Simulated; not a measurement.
# Hf3C2: a trial structure relaxed, part 2 of 2

The task: take a trial cell of Hf3C2 to zero force and stress.

DFT PBE, scalar-relativistic, plane waves, PAW. The steps go on from the part before.

## Step 4: Final relaxation

The end of the coarse run is made exact in the group found at a tolerance of 0.06 Å and reduced to its primitive cell.

input.yaml reads:

```yaml
crystal:
  lattice:
    - [4.4115563409, 0.0, 0.0]
    - [-2.2057781705, 3.8205198615, 0.0]
    - [0.0, 0.0, 5.5653428069]
  atoms:
    - { symbol: Hf, position: [0.3333333333, 0.6666666667, 0.7138403427] }
    - { symbol: Hf, position: [0.6666666667, 0.3333333333, 0.7138403427] }
    - { symbol: Hf, position: [0.0, 0.0, 0.2457595365] }
    - { symbol: C, position: [0.0, 0.0, 0.6225010295] }
    - { symbol: C, position: [0.0, 0.0, 0.8686037085] }
basis:
  ecutwfc: 420
kpoints:
  mp_grid: { grid: [12, 12, 8] }
hamiltonian:
  xc: pbe
scf:
  occupations: { method: gaussian, width: 0.1 }
output:
  forces: true
  stress: true
  eigenvalues: true
  write_density: true
  write_potential: true
  elf: true
  volumetric_format: npy
relax:
  adjacent_minimum: "off"
  f_tol: 0.01
  max_steps: 80
  cell: { stress_tol: 0.05 }
```

The run is started by

```console
$ dft run input.yaml --threads 1 --pin off --max-ram 2560MiB --backend cpu --events-out ev --progress --plain --runs-dir out
```

Standard output:

```text
Warning: RAYON_NUM_THREADS=1 ignored (pool sized by the plan → 1); use --threads N
Engine: dft, x86_64-unknown-linux-gnu
Pseudopotentials: kind: paw
Pseudopotential: Hf, paw, valence charge 26, recommended cutoff 420 eV (normal), Hf.paw
Pseudopotential: C, paw, valence charge 4, recommended cutoff 420 eV (normal), C.paw
Functional definition: PBE
  parameter kappa = 0.804
  parameter beta = 0.06672455060314922
  exchange = pbe_x(kappa = kappa, mu = beta*pi^2/3)
  correlation = pbe_c(beta = beta)
Crystal: 5 atoms, lattice volume = 93.801 Å³
Basis set: ecut = 420 eV, 1825 PW (Γ), exchange–correlation on 60×60×80 points (8 copies of the dense FFT grid, shifted against one another)
Bands: 52, of which v1, the nominal top of the filled ones, is band 43 counted from 1 (42 counted from 0)
Symmetry: 12 space group operations
Space group: P6mm (ITA 183), of the structure as read, at distance tolerance 4.5e-5 Å
k-points: 95 of 1152 (time reversal used)
Non-local potential: Hf, projectors of the file, l = 0: 3, l = 1: 2, l = 2: 2, l = 3: 3
Non-local potential: C, projectors of the file, l = 0: 2, l = 1: 2, l = 2: 1
PAW form: soft (Blöchl's): semilocal exchange-correlation on the pseudo side does not see the compensation charge
PAW one-centre angular grid: Hf, 590 points (default); XC on 64 Gauss nodes
PAW one-centre angular grid: C, 110 points (default); XC on 64 Gauss nodes
Initial density: superposition of atomic densities (neutral atoms: chi_scale 0, normalization atom), corrected by the library's trained network
Initial wavefunctions: pseudopotential atomic-orbital guess
Functional: x = pbe(κ = 0.804, μ = 0.2195149727645171), c = pbe(β = 0.06672455060314922)
SCF iter   1: F=—  HF=-47661.047123 eV  |F-HF|=—  |Δ(HF+E_count)|=         —  Δρ=1.32e-2  dr2=3.72e-1  ethr=1.77e-3  ⟨swp⟩=4.9  Hψ=15501  notcnv=0
preconditioner: auto → Kerker (q_TF=auto, 2.689 Å⁻¹)  [metal: Δε(μ)=0.008 eV  Ē_g=16.783 eV  σ=0.100 eV  W_gap=0.05  n_scr=22 (ndim 8)  ℏωp=34.3 eV  f_vac=0.002  D(μ)=4.12/eV (n_scr^D=34)]
SCF iter   2: F=—  HF=-47660.995310 eV  |F-HF|=—  |Δ(HF+E_count)|=   5.18e-2  Δρ=5.99e-3  dr2=5.88e-2  ethr=4.33e-4  ⟨swp⟩=1.8  Hψ=5854  notcnv=0  defer=21
SCF iter   3: F=—  HF=-47660.983898 eV  |F-HF|=—  |Δ(HF+E_count)|=   1.14e-2  Δρ=3.12e-3  dr2=1.75e-2  ethr=6.84e-5  ⟨swp⟩=2.0  Hψ=6798  notcnv=0  defer=21
SCF iter   4: F=—  HF=-47660.979072 eV  |F-HF|=—  |Δ(HF+E_count)|=   4.83e-3  Δρ=1.69e-3  dr2=4.82e-3  ethr=2.03e-5  ⟨swp⟩=2.0  Hψ=8552  notcnv=0  defer=21
SCF iter   5: F=—  HF=-47660.978338 eV  |F-HF|=—  |Δ(HF+E_count)|=   7.34e-4  Δρ=5.64e-4  dr2=7.28e-4  ethr=5.61e-6  ⟨swp⟩=2.0  Hψ=8522  notcnv=0  defer=21
SCF iter   6: F=—  HF=-47660.978227 eV  |F-HF|=—  |Δ(HF+E_count)|=   1.12e-4  Δρ=3.02e-4  dr2=1.57e-4  ethr=8.46e-7  ⟨swp⟩=2.0  Hψ=8213  notcnv=0  defer=21
SCF iter   7: F=—  HF=-47660.978134 eV  |F-HF|=—  |Δ(HF+E_count)|=   9.26e-5  Δρ=1.64e-4  dr2=5.01e-5  ethr=1.83e-7  ⟨swp⟩=2.0  Hψ=8809  notcnv=0  defer=21
SCF iter   8: F=—  HF=-47660.978112 eV  |F-HF|=—  |Δ(HF+E_count)|=   2.16e-5  Δρ=4.67e-5  dr2=4.19e-6  ethr=5.82e-8  ⟨swp⟩=2.0  Hψ=8601  notcnv=0  defer=126
SCF iter   9: F=—  HF=-47660.978112 eV  |F-HF|=—  |Δ(HF+E_count)|=   4.11e-8  Δρ=1.28e-5  dr2=2.32e-7  ethr=4.87e-9  ⟨swp⟩=2.0  Hψ=6919  notcnv=0  defer=127
SCF iter  10: F=-47660.978112 eV  HF=-47660.978112 eV  |F-HF|=1.92e-8  |Δ(HF+E_count)|=   6.75e-8  Δρ=4.14e-6  dr2=3.26e-8  ethr=1.16e-10  ⟨swp⟩=14.6  Hψ=39313  notcnv=0
SCF 1 converged in 10 iterations: F = -47660.978112 eV  dr2 = 3.26e-8
relax step   1: F+E_penalty+E_count = -47660.97811228 eV  Δ(F+E_penalty+E_count) = +0.000e0 eV  max|allowed force component| = 4.663e-2 eV/Å  Δτ_max = 0.0000 Å  P = +0.318 GPa  Ω = 93.801 Å³  (10 SCF iters, dr2 threshold 1.00e-7 eV, accepted)
Crystal: 5 atoms, lattice volume = 94.389 Å³
Basis set: ecut = 420 eV, 1849 PW (Γ), exchange–correlation on 60×60×80 points (8 copies of the dense FFT grid, shifted against one another)
Initial density: handed on by an earlier stage of this run
Initial wavefunctions: those handed on with the density
iter 1 solved again at ethr=7.41e-6 eV; its pass at ethr=3.10e-3 eV (dr2=6.37e-3 eV) is discarded
SCF iter   1: F=—  HF=-47660.981045 eV  |F-HF|=—  |Δ(HF+E_count)|=         —  Δρ=1.81e-3  dr2=6.03e-3  ethr=7.41e-6  ⟨swp⟩=2.0  Hψ=21261  notcnv=0
preconditioner: auto → Kerker (q_TF=auto, 2.686 Å⁻¹)  [metal: Δε(μ)=0.004 eV  Ē_g=16.859 eV  σ=0.100 eV  W_gap=0.02  n_scr=22 (ndim 8)  ℏωp=34.2 eV  f_vac=0.000  D(μ)=4.73/eV (n_scr^D=40)]
SCF iter   2: F=—  HF=-47660.980234 eV  |F-HF|=—  |Δ(HF+E_count)|=   8.11e-4  Δρ=1.05e-3  dr2=2.71e-3  ethr=7.01e-6  ⟨swp⟩=1.3  Hψ=4973  notcnv=0
SCF iter   3: F=—  HF=-47660.979617 eV  |F-HF|=—  |Δ(HF+E_count)|=   6.18e-4  Δρ=2.35e-4  dr2=2.18e-4  ethr=3.15e-6  ⟨swp⟩=2.0  Hψ=5663  notcnv=0
SCF iter   4: F=—  HF=-47660.979533 eV  |F-HF|=—  |Δ(HF+E_count)|=   8.35e-5  Δρ=1.77e-4  dr2=4.05e-5  ethr=2.54e-7  ⟨swp⟩=2.0  Hψ=8955  notcnv=0
SCF iter   5: F=—  HF=-47660.979514 eV  |F-HF|=—  |Δ(HF+E_count)|=   1.90e-5  Δρ=9.03e-5  dr2=9.36e-6  ethr=4.71e-8  ⟨swp⟩=2.0  Hψ=8968  notcnv=0
SCF iter   6: F=—  HF=-47660.979512 eV  |F-HF|=—  |Δ(HF+E_count)|=   2.03e-6  Δρ=2.58e-5  dr2=1.07e-6  ethr=1.09e-8  ⟨swp⟩=2.0  Hψ=7770  notcnv=0
SCF iter   7: F=-47660.979512 eV  HF=-47660.979512 eV  |F-HF|=3.07e-8  |Δ(HF+E_count)|=   1.45e-7  Δρ=7.88e-6  dr2=7.84e-8  ethr=5.81e-10  ⟨swp⟩=10.8  Hψ=38808  notcnv=0
SCF 2 converged in 7 iterations: F = -47660.979512 eV  dr2 = 7.84e-8
relax step   2: F+E_penalty+E_count = -47660.97951182 eV  Δ(F+E_penalty+E_count) = -1.400e-3 eV  max|allowed force component| = 5.633e-2 eV/Å  Δτ_max = 0.0101 Å  P = -0.134 GPa  Ω = 94.389 Å³  energy of the carried Pulay correction = -5.520e-4 eV  (7 SCF iters, dr2 threshold 5.00e-7 eV, accepted)
Crystal: 5 atoms, lattice volume = 94.358 Å³
iter 1 solved again at ethr=2.82e-5 eV; its pass at ethr=3.10e-3 eV (dr2=2.43e-2 eV) is discarded
SCF iter   1: F=—  HF=-47660.986742 eV  |F-HF|=—  |Δ(HF+E_count)|=         —  Δρ=3.66e-3  dr2=2.35e-2  ethr=2.82e-5  ⟨swp⟩=1.9  Hψ=17571  notcnv=0
preconditioner: auto → Kerker (q_TF=auto, 2.686 Å⁻¹)  [metal: Δε(μ)=0.006 eV  Ē_g=16.860 eV  σ=0.100 eV  W_gap=0.03  n_scr=22 (ndim 8)  ℏωp=34.2 eV  f_vac=0.000  D(μ)=4.80/eV (n_scr^D=40)]
SCF iter   2: F=—  HF=-47660.983547 eV  |F-HF|=—  |Δ(HF+E_count)|=   3.20e-3  Δρ=2.10e-3  dr2=1.07e-2  ethr=2.73e-5  ⟨swp⟩=1.1  Hψ=4946  notcnv=0
SCF iter   3: F=—  HF=-47660.981034 eV  |F-HF|=—  |Δ(HF+E_count)|=   2.51e-3  Δρ=4.10e-4  dr2=6.50e-4  ethr=1.24e-5  ⟨swp⟩=2.0  Hψ=5659  notcnv=0
SCF iter   4: F=—  HF=-47660.980962 eV  |F-HF|=—  |Δ(HF+E_count)|=   7.18e-5  Δρ=3.17e-4  dr2=1.87e-4  ethr=7.56e-7  ⟨swp⟩=2.0  Hψ=8591  notcnv=0
SCF iter   5: F=—  HF=-47660.980861 eV  |F-HF|=—  |Δ(HF+E_count)|=   1.01e-4  Δρ=1.61e-4  dr2=3.01e-5  ethr=2.17e-7  ⟨swp⟩=2.0  Hψ=8575  notcnv=0
SCF iter   6: F=—  HF=-47660.980799 eV  |F-HF|=—  |Δ(HF+E_count)|=   6.22e-5  Δρ=4.60e-5  dr2=2.49e-6  ethr=3.50e-8  ⟨swp⟩=2.0  Hψ=9008  notcnv=0
SCF iter   7: F=—  HF=-47660.980798 eV  |F-HF|=—  |Δ(HF+E_count)|=   6.34e-7  Δρ=2.19e-5  dr2=4.83e-7  ethr=2.90e-9  ⟨swp⟩=2.0  Hψ=9040  notcnv=0
SCF iter   8: F=-47660.980798 eV  HF=-47660.980798 eV  |F-HF|=8.61e-8  |Δ(HF+E_count)|=   3.12e-7  Δρ=1.19e-5  dr2=1.49e-7  ethr=2.71e-10  ⟨swp⟩=10.7  Hψ=43370  notcnv=0
SCF 3 converged in 8 iterations: F = -47660.980798 eV  dr2 = 1.49e-7
relax step   3: F+E_penalty+E_count = -47660.98079801 eV  Δ(F+E_penalty+E_count) = -1.286e-3 eV  max|allowed force component| = 1.976e-2 eV/Å  Δτ_max = 0.0218 Å  P = -0.051 GPa  Ω = 94.358 Å³  energy of the carried Pulay correction = -5.235e-4 eV  (8 SCF iters, dr2 threshold 2.33e-7 eV, accepted)
[... 16 lines left out ...]
relax step   4: F+E_penalty+E_count = -47660.98189542 eV  Δ(F+E_penalty+E_count) = -1.097e-3 eV  max|allowed force component| = 1.740e-1 eV/Å  Δτ_max = 0.1029 Å  P = -0.106 GPa  Ω = 94.457 Å³  energy of the carried Pulay correction = -6.160e-4 eV  (11 SCF iters, dr2 threshold 2.75e-8 eV, accepted)
[... 12 lines left out ...]
relax step   5: F+E_penalty+E_count = -47660.98262621 eV  Δ(F+E_penalty+E_count) = -7.308e-4 eV  max|allowed force component| = 1.167e-1 eV/Å  Δτ_max = 0.0241 Å  P = +0.038 GPa  Ω = 94.204 Å³  energy of the carried Pulay correction = -3.788e-4 eV  (8 SCF iters, dr2 threshold 5.00e-7 eV, accepted)
[... 11 lines left out ...]
relax step   6: F+E_penalty+E_count = -47660.98288776 eV  Δ(F+E_penalty+E_count) = -2.616e-4 eV  max|allowed force component| = 4.193e-3 eV/Å  Δτ_max = 0.0041 Å  P = -0.023 GPa  Ω = 94.226 Å³  energy of the carried Pulay correction = -3.998e-4 eV  (6 SCF iters, dr2 threshold 5.00e-7 eV, accepted)
[... 9 lines left out ...]
relax step   7: F+E_penalty+E_count = -47660.98290299 eV  Δ(F+E_penalty+E_count) = -1.523e-5 eV  max|allowed force component| = 6.737e-4 eV/Å  Δτ_max = 0.0008 Å  P = +0.005 GPa  Ω = 94.213 Å³  energy of the carried Pulay correction = -3.874e-4 eV  (6 SCF iters, dr2 threshold 1.06e-8 eV, accepted)
Initial wavefunctions: pseudopotential atomic-orbital guess (no wavefunctions were taken with the density)
iter 1 solved again at ethr=6.43e-8 eV; its pass at ethr=3.10e-3 eV (dr2=5.53e-5 eV) is discarded
SCF iter   1: F=—  HF=-47660.983340 eV  |F-HF|=—  |Δ(HF+E_count)|=         —  Δρ=1.68e-5  dr2=4.92e-8  ethr=6.43e-8  ⟨swp⟩=4.0  Hψ=29556  notcnv=0
SCF iter   2: F=—  HF=-47660.983299 eV  |F-HF|=—  |Δ(HF+E_count)|=   4.08e-5  Δρ=9.39e-6  dr2=1.67e-8  ethr=5.72e-11  ⟨swp⟩=3.1  Hψ=11956  notcnv=0
SCF iter   3: F=—  HF=-47660.983299 eV  |F-HF|=—  |Δ(HF+E_count)|=   3.13e-8  Δρ=4.57e-6  dr2=4.40e-9  ethr=1.94e-11  ⟨swp⟩=2.0  Hψ=7863  notcnv=0
SCF iter   4: F=—  HF=-47660.983299 eV  |F-HF|=—  |Δ(HF+E_count)|=   9.36e-9  Δρ=5.15e-7  dr2=5.33e-10  ethr=5.12e-12  ⟨swp⟩=2.0  Hψ=7900  notcnv=0
SCF iter   5: F=—  HF=-47660.983299 eV  |F-HF|=—  |Δ(HF+E_count)|=  6.55e-11  Δρ=2.90e-7  dr2=2.17e-10  ethr=1.00e-12  ⟨swp⟩=2.0  Hψ=6375  notcnv=0
SCF iter   6: F=—  HF=-47660.983299 eV  |F-HF|=—  |Δ(HF+E_count)|=  1.46e-11  Δρ=2.27e-7  dr2=1.18e-10  ethr=1.00e-12  ⟨swp⟩=2.0  Hψ=6893  notcnv=0
SCF iter   7: F=-47660.983299 eV  HF=-47660.983299 eV  |F-HF|=7.28e-12  |Δ(HF+E_count)|=  4.37e-11  Δρ=7.68e-8  dr2=8.88e-12  ethr=1.00e-12  ⟨swp⟩=5.2  Hψ=26814  notcnv=0
SCF 8 converged in 7 iterations: F = -47660.983299 eV  dr2 = 8.88e-12
relax step   8: F+E_penalty+E_count = -47660.98329929 eV  Δ(F+E_penalty+E_count) = -3.963e-4 eV  max|allowed force component| = 7.146e-4 eV/Å  Δτ_max = 0.0000 Å  P = +0.010 GPa  Ω = 94.213 Å³  stress off target by 1.02e-2 GPa  SCF on the basis re-selected at this cell (its energy is not comparable with the rows above)  (7 SCF iters)
basis re-selected at this cell: Δ(F+E_penalty+E_count) = -3.963e-4 eV, ΔP = +0.005 GPa vs the last step (what re-selecting the basis moved, of the pressure what is left beyond the Pulay correction that the steps carried, after the strain that the cell walked since its last selection, with what the two solves' SCF thresholds leave and, on support functions, any second-order correction that the steps lacked; it is no measure of the basis error at this ecutwfc). This SCF's stress stands 1.02e-2 GPa from its target on what of the cell is left free (relax.cell.stress_tol is 5.00e-2 GPa) and its largest allowed force component is 7.15e-4 eV/Å (relax.f_tol is 1.00e-2 eV/Å): within both
SCF converged after 7 iterations
Free energy (F): -47660.983299 eV
Harris-Foulkes:  -47660.983299 eV  (|F-HF|=7.28e-12)
Internal energy: -47660.959641 eV  (E = F + TS)
E sigma→0 (E₀):  -47660.971470 eV
Entropy (-TS):   -0.023658 eV (-4.732 meV/atom)
Fermi energy:    15.289279 eV
--- Per-component energies (eV) ---
  E_band       = -232.472455
  E_kinetic    = 1451.584803
  E_local      = -19296.630324  (includes V_loc(G=0)·N_el)
  E_nonlocal   = -3679.059237
  E_hartree    = 8973.970892
  E_xc         = -994.059858
  E_vxc        = -915.208252  (∫ρ·V_xc dr)
  E_paw        = -20979.408657  (= ΣΔE_a)
  E_vpaw       = 4258.898632  (= ΣTr[D̂ρ^β])
  E_aug_tail   = 0.000009  (compensation charges beyond the density's cutoff)
  E_ewald      = -13137.357270
  E_smearing   = -0.023658  (= −TS)
  E_closure    = 0.000000  (closes the sum)
  Σ components = -47660.983299   (vs F -47660.983299, Δ=0.00e0)
--- Forces (eV/Å), atoms counted from 1 ---
  atom   1  Hf     0.00000000    -0.00000000    -0.00000288
  atom   2  Hf    -0.00000000     0.00000000    -0.00000288
  atom   3  Hf     0.00000000    -0.00000000    -0.00026057
  atom   4  C      0.00000000    -0.00000000    -0.00045063
  atom   5  C      0.00000000     0.00000000     0.00071398
  max |Σ_I F_I| component: 2.98e-6 eV/Å
--- Stress (GPa, compression-positive) ---
        0.009644      -0.000000       0.000000
       -0.000000       0.009644       0.000000
        0.000000       0.000000       0.010206
  P = ⅓ Tr σ = 0.0098 GPa (0.098 kbar)
--- Band table (eV; the first three rows and the last of 95) ---
  k-point 0: bands = ["-47.4659", "-47.0365", "-46.6410", "-16.5647", "-16.5647", "-16.1762", "-16.1762", "-16.0228", "-15.7089", "-15.2229", "-14.8819", "-14.8819", "-0.5924", "2.4441", "2.4472", "2.5820", "2.5820", "2.6415", "2.6638", "2.6638", "3.0528", "3.0550", "3.1294", "3.1476", "3.1476", "3.1628", "3.1628", "3.1980", "3.1980", "3.2234", "3.2234", "3.2385", "3.2910", "3.2924", "8.5401", "8.7377", "9.4006", "9.4006", "12.1756", "13.6915", "13.6915", "14.6019", "14.9145", "14.9145", "15.9781", "15.9781", "17.1906", "17.1906", "18.1857", "18.7205", "18.7621", "19.8617"]
  k-point 1: bands = ["-47.4659", "-47.0365", "-46.6410", "-16.5647", "-16.5647", "-16.1761", "-16.1761", "-16.0196", "-15.7128", "-15.2229", "-14.8820", "-14.8820", "-0.5698", "2.4441", "2.4472", "2.5821", "2.5821", "2.6448", "2.6641", "2.6641", "3.0528", "3.0552", "3.1289", "3.1476", "3.1476", "3.1628", "3.1628", "3.1981", "3.1981", "3.2234", "3.2234", "3.2385", "3.2910", "3.2924", "7.7898", "9.3641", "9.3641", "9.5003", "12.2900", "13.8428", "13.8428", "14.6214", "14.7800", "14.7800", "16.1657", "16.1657", "17.2016", "17.2016", "17.5395", "18.2575", "19.5019", "19.5019"]
  k-point 2: bands = ["-47.4659", "-47.0365", "-46.6410", "-16.5647", "-16.5647", "-16.1758", "-16.1758", "-16.0114", "-15.7224", "-15.2230", "-14.8822", "-14.8822", "-0.5139", "2.4441", "2.4472", "2.5821", "2.5821", "2.6536", "2.6647", "2.6647", "3.0528", "3.0559", "3.1274", "3.1477", "3.1477", "3.1628", "3.1628", "3.1984", "3.1984", "3.2234", "3.2234", "3.2384", "3.2910", "3.2924", "7.0818", "9.2810", "9.2810", "10.2452", "12.5465", "14.2481", "14.2481", "14.5521", "14.5521", "14.7016", "16.5156", "16.5156", "16.5990", "17.2447", "17.2447", "18.4500", "18.7307", "18.7307"]
  k-point 94: bands = ["-47.4657", "-46.8415", "-46.8415", "-16.8335", "-16.1861", "-16.1861", "-15.9888", "-15.7467", "-15.7467", "-15.4804", "-15.4804", "-14.5816", "-0.0303", "2.4446", "2.4461", "2.5826", "2.5826", "2.6652", "2.6652", "2.6716", "3.1142", "3.1268", "3.1268", "3.1438", "3.1444", "3.1444", "3.1503", "3.1503", "3.2264", "3.2264", "3.2265", "3.2265", "3.2421", "3.2482", "6.3043", "9.2798", "9.2798", "12.0384", "13.1516", "13.1516", "14.2827", "14.4703", "14.4703", "14.5662", "15.7237", "15.7237", "16.2769", "16.2769", "17.6933", "18.9728", "18.9728", "20.0363"]
--- Relaxed structure (7 steps of the walk, 7 accepted, 1 SCFs on fresh bases) ---
  F+E_penalty+E_count = -47660.98329929 eV   max|allowed force component| = 7.146e-4 eV/Å   (the final SCF, on the basis selected at the relaxed cell)
  cell:  # Å, volume = 94.2131 Å³
    - [4.426658471927769, 2.896650530368242e-11, -5.1111996166323645e-33]
    - [-2.21332923598897, 3.8335986905525687, 3.891625547585207e-33]
    - [-6.44796888508193e-33, 1.9461857305582655e-33, 5.551733940433263]
  atoms:
    - { symbol: Hf, position: [0.3333333333333333, 0.6666666666666667, 0.732906926864348] }
    - { symbol: Hf, position: [0.6666666666666665, 0.33333333333333326, 0.732906926864348] }
    - { symbol: Hf, position: [1.0202990709321504e-34, -8.401692328107947e-36, 0.23291162348484043] }
    - { symbol: C, position: [-6.592312405158349e-35, -1.2602538490955704e-34, 0.6097625244646385] }
    - { symbol: C, position: [-5.02453527339834e-35, -1.092220002550016e-34, 0.856056958221825] }
```

Wall time 6.5 min (1 thread of Intel Xeon at 2.70GHz, shared host); peak memory 0.62 GiB.

The steps of the relaxation:

| step | E - E(step 1) (eV/cell) | largest force component (eV/Å) | pressure (GPa) | volume (Å³) |
| --- | --- | --- | --- | --- |
| 1 | 0.0000 | 0.0466 | 0.32 | 93.80 |
| 2 | -0.0014 | 0.0563 | -0.13 | 94.39 |
| 3 | -0.0027 | 0.0198 | -0.05 | 94.36 |
| 4 | -0.0038 | 0.1740 | -0.11 | 94.46 |
| 5 | -0.0045 | 0.1167 | 0.04 | 94.20 |
| 6 | -0.0048 | 0.0042 | -0.02 | 94.23 |
| 7 | -0.0048 | 0.0007 | 0.00 | 94.21 |
| 8 | -0.0052 | 0.0007 | 0.01 | 94.21 |

Step 1 is the start. Step 8 repeats the geometry before it on a plane-wave basis chosen anew for that cell, so its energy need not be comparable with the rows above.

|  | before | after | change |
| --- | --- | --- | --- |
| a (Å) | 4.412 | 4.427 | +0.3 % |
| b (Å) | 4.412 | 4.427 | +0.3 % |
| c (Å) | 5.565 | 5.552 | -0.2 % |
| volume (Å³/atom) | 18.76 | 18.84 | +0.4 % |
| shortest distance (Å) | 1.370 | 1.367 | -0.2 % |
| space group (0.01 Å) | P6mm | P6/mmm | changed |

Density in a lattice plane of the grid's cell (edges 4.43 and 5.55 Å, at 1.000 of the third edge), which holds Hf and C.

Ten even steps from '0' (0.06 e/Å³) to '9' (34.09 e/Å³):
```
00000000000000000000
00000000000000000000
00000000000000000000
00000000000000000000
00000000000000000000
00000000000000000000
00000000000000000000
00000000000000000000
00000000000000000000
00000000000000000000
00000000000000000000
00000000000000000000
11000000000000000001
54200000000000000024
98410000000000000148
87310000000000000137
43100000000000000013
10000000000000000000
00000000000000000000
00000000000000000000
```
Columns run along the first of these edges and rows up along the second, over one cell in 20 and 20 even steps from the bottom left corner. Atoms in the plane (fractional): Hf at (0.00, 0.23), C at (1.00, 0.61), C at (1.00, 0.86).

ELF in the same plane.

Ten even steps from '0' (0.03) to '9' (0.91):
```
99987544444444457899
35787643333333467875
01576532222222356751
45665322222222235665
99864222221222224689
88864322222222234688
23565422222222245653
01577533222223357751
67887643333333467887
99987544444444457899
55543334444444333455
33211123444443211123
77531012344432101357
99863101344431013689
88985101344431015898
89974101344431014799
99852001344431002589
66421012444442101246
33211123444443211123
77765444444444445677
```
Columns run along the first of these edges and rows up along the second, over one cell in 20 and 20 even steps from the bottom left corner. Atoms in the plane (fractional): Hf at (0.00, 0.23), C at (1.00, 0.61), C at (1.00, 0.86).

Both are smooth fields of the valence electrons: close to the nuclei they are not physical.

Maxima of ELF outside the ion cores: 0.91 on the C–C line, 0.6 Å from C; 0.87 in the shell around C, 0.6 Å from C; 0.47 between the atoms, 2.1 Å from Hf.

## Step 5: Summary of results

What follows sums up all 2 parts. Changes of volume or cell count from the first structure of part 1.

```
                              quantity                                                                       value
symmetry at the end (tolerance 0.05 Å)                                                space group P6/mmm (No. 191)
                     conventional cell  a = 4.427 Å, b = 4.427 Å, c = 5.552 Å, α = 90.00°, β = 90.00°, γ = 120.00°
                                volume                                                               18.84 Å³/atom
              energy over the elements                                                               +1.00 eV/atom
                       gap on the mesh                                                                none (metal)
```

What this shows: The symmetry goes from space group P6mm (No. 183) to space group P6/mmm (No. 191), and the volume per atom grows by 13.6 % from the first guess. With a positive formation energy it can't be a ground state. No finished test with a distortion of lower symmetry is shown, so the end may be a saddle point. The runs treat Hf without spin-orbit coupling. Where forces pass 15 eV/Å atoms stand far too close, the PAW spheres overlap strongly and those numbers are rough.

Counted by bands, a gap of 0.03 eV stays open on the mesh in one run that reads as metallic: the smearing reaches across it.
